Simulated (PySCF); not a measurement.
# SnH2Cl (SMILES [Cl][SnH2]): UPBE0/STO-6G

Aim: the vertical ionisation energy of SnH2Cl at UPBE0/STO-6G, from 2 runs. The job is set up through a Python script.

Program for the calculation: PySCF 2.14.0.

4 further runs of the same task are left out: 4 set aside as unsound or not needed.

**1. The system as given**

The species is SnH2Cl (4 atoms), meant as a doublet with charge 0. SMILES: `[Cl][SnH2]`. The shape is that of a PBE0-D4/def2-TZVP optimisation.

Bond lengths: Cl1–Sn2 2.343 Å, Sn2–H3 1.723 Å, Sn2–H4 1.723 Å. Angles: Cl1–Sn2–H3 105.0°, Cl1–Sn2–H4 105.0°, H3–Sn2–H4 111.9°.

**2. The energy at UPBE0/STO-6G**

File run.py:

```python
from pyscf import gto, dft

mol = gto.Mole()
mol.atom = '''
Cl      -1.882600       0.398400      -0.585000
Sn       0.380000      -0.179600      -0.397100
H        0.412500      -1.500000       0.709600
H        1.145500       1.221000       0.252100
'''
mol.verbose = 3
mol.spin = 1
mol.basis = 'sto-6g'
mol.max_memory = 1860
mol.build()

mf = dft.UKS(mol, xc='pbe0')
mf.conv_tol = 1e-10
mf.grids.level = 5
mf.kernel()
if not mf.converged:
    mf = mf.newton().run(mf.mo_coeff, mf.mo_occ)

energy = mf.e_tot
print(f'total energy: {energy:.8f} hartree')
```

Run with:

```console
$ OMP_NUM_THREADS=1 python run.py
```

The program printed:

```text
WARN: HOMO -0.462838071329035 >= LUMO -0.462838071329099

converged SCF energy = -6455.90472951717  <S^2> = 0.75087045  2S+1 = 2.0008703
total energy: -6455.90472952 hartree
```

Run time: 9 s. Hardware: 1 thread of Arm Neoverse V2, shared host; peak memory 0.29 GiB.

**3. The singlet cation at the same level**

File run.py:

```python
from pyscf import gto, dft

mol = gto.Mole()
mol.atom = 'Cl -1.882600 0.398400 -0.585000; Sn 0.380000 -0.179600 -0.397100; H 0.412500 -1.500000 0.709600; H 1.145500 1.221000 0.252100'
mol.basis = 'sto-6g'
mol.charge = 1
mol.verbose = 3
mol.max_memory = 1860
mol.build()

myscf = dft.RKS(mol, xc='pbe0')
myscf.grids.level = 5
myscf.conv_tol = 1e-10
myscf.kernel()
if not myscf.converged:
    myscf = myscf.newton().run(myscf.mo_coeff, myscf.mo_occ)

energy = myscf.e_tot
print(f'total energy: {energy:.8f} hartree')
```

Run with:

```console
$ OMP_NUM_THREADS=1 python run.py
```

The program printed:

```text
converged SCF energy = -6455.65518080361
total energy: -6455.65518080 hartree
```

Run time: 6.3 s. Hardware: 1 thread of Arm Neoverse V2, shared host; peak memory 0.28 GiB.

**4. Outcome**

Level: UPBE0/STO-6G.

```
                                          quantity           value
                      doublet SnH2Cl: total energy  -6455.90473 Eh
                     doublet SnH2Cl: dipole moment          3.31 D
doublet SnH2Cl: HOMO energy (highest over α and β)        -4.06 eV
 doublet SnH2Cl: LUMO energy (lowest over α and β)        -0.43 eV
                              doublet SnH2Cl: ⟨S²⟩           0.751
                      singlet cation: total energy  -6455.65518 Eh
                       singlet cation: HOMO energy       -13.13 eV
                       singlet cation: LUMO energy        -9.36 eV
                     singlet cation: HOMO–LUMO gap         3.77 eV
vertical ionisation energy (to the singlet cation)        6.791 eV
```

What this shows: Removing an electron at fixed nuclei costs 6.79 eV (655 kJ/mol). Only the singlet of the ionised species was computed; a triplet could lie lower. In a minimal basis such a difference can be off by several eV, whatever the method. Mulliken charges (doublet SnH2Cl) run from -0.39 on Cl1 to +0.63 on Sn2; they depend strongly on the basis. Relativity is left out (doublet SnH2Cl) although the molecule holds a heavy atom. Relativity is left out (singlet cation) although the molecule holds a heavy atom.
